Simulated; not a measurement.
Consider a rigid torsion scan of CH6AlBO, SMILES OC[BH][AlH2] (unnamed code's Python interface).

`torsion.py`
```python
# -*- coding: utf-8 -*-
'''Energy of CH6AlBO as one group turns about a bond.'''

import dft
from ase import Atoms

atoms = Atoms(['O', 'C', 'B', 'Al', 'H', 'H', 'H', 'H', 'H', 'H'], positions=[
    (-1.1154, -1.1616, -1.5885),
    (-0.3197, -0.1754, -1.0123),
    (-0.2764, -0.4281, 0.54),
    (0.998, 0.7947, 1.748),
    (-1.1696, -0.9173, -2.5886),
    (0.7067, -0.2452, -1.4396),
    (-0.6794, 0.8554, -1.186),
    (-0.8157, -1.2966, 1.0395),
    (0.9984, 0.5397, 3.3676),
    (1.7562, 1.9834, 1.1228),
])

# relax first, so that the scan starts from a minimum
first = (
    dft.Crystal.molecule_from_ase(atoms).calculation()
    .basis(gaussian='6-31G*')
    .functional('r2scan0')
    .relax(force_tolerance=0.02, max_steps=80)
)
atoms.positions = first.run(threads=1).report['positions_ang']

start = atoms.get_dihedral(1, 2, 3, 8)
energies = {}
for turn in range(0, 360, 30):
    turned = atoms.copy()
    turned.set_dihedral(1, 2, 3, 8, start + turn, indices=[3, 8, 9])
    calculation = dft.Crystal.molecule_from_ase(turned).calculation()
    calculation = calculation.basis(gaussian='6-31G*')
    calculation = calculation.functional('r2scan0')
    energies[round((start + turn) % 360)] = calculation.run(threads=1).report['free_energy_ev']
floor = min(energies.values())
print('dihedral C1-B2-Al3-H8 (deg)   E - E(min) (eV)')
for angle, e in sorted(energies.items()):
    print(f'{angle:8d} {(e - floor):14.3f}  ' + '#' * int(30 * (e - floor) / max(max(energies.values()) - floor, 1e-9)))
```

Where along the turn do the lowest and the highest point lie, and how far apart are they?

The lowest point is at 268° and the highest at 178°, 0.128 eV (12.4 kJ/mol) above it, with the rest of the molecule held.

What the script printed:

```console
$ python torsion.py
dihedral C1-B2-Al3-H8 (deg)   E - E(min) (eV)
      28          0.096  ######################
      58          0.034  #######
      88          0.003
     118          0.033  #######
     148          0.095  ######################
     178          0.128  ##############################
     208          0.096  ######################
     238          0.032  #######
     268          0.000
     298          0.030  #######
     328          0.094  ######################
     358          0.128  #############################
```

These settings explore the input space; basis and method may be short of convergence. The scan is rigid and the energies are electronic, in a modest basis. With rigid groups the curve can differ much from the relaxed path, the start wasn't checked as a minimum of this torsion, and equivalent turns needn't return to the same energy. Timing: 2.4 min on 1 thread of Arm Neoverse V2, on a shared host, peak memory 0.24 GiB.
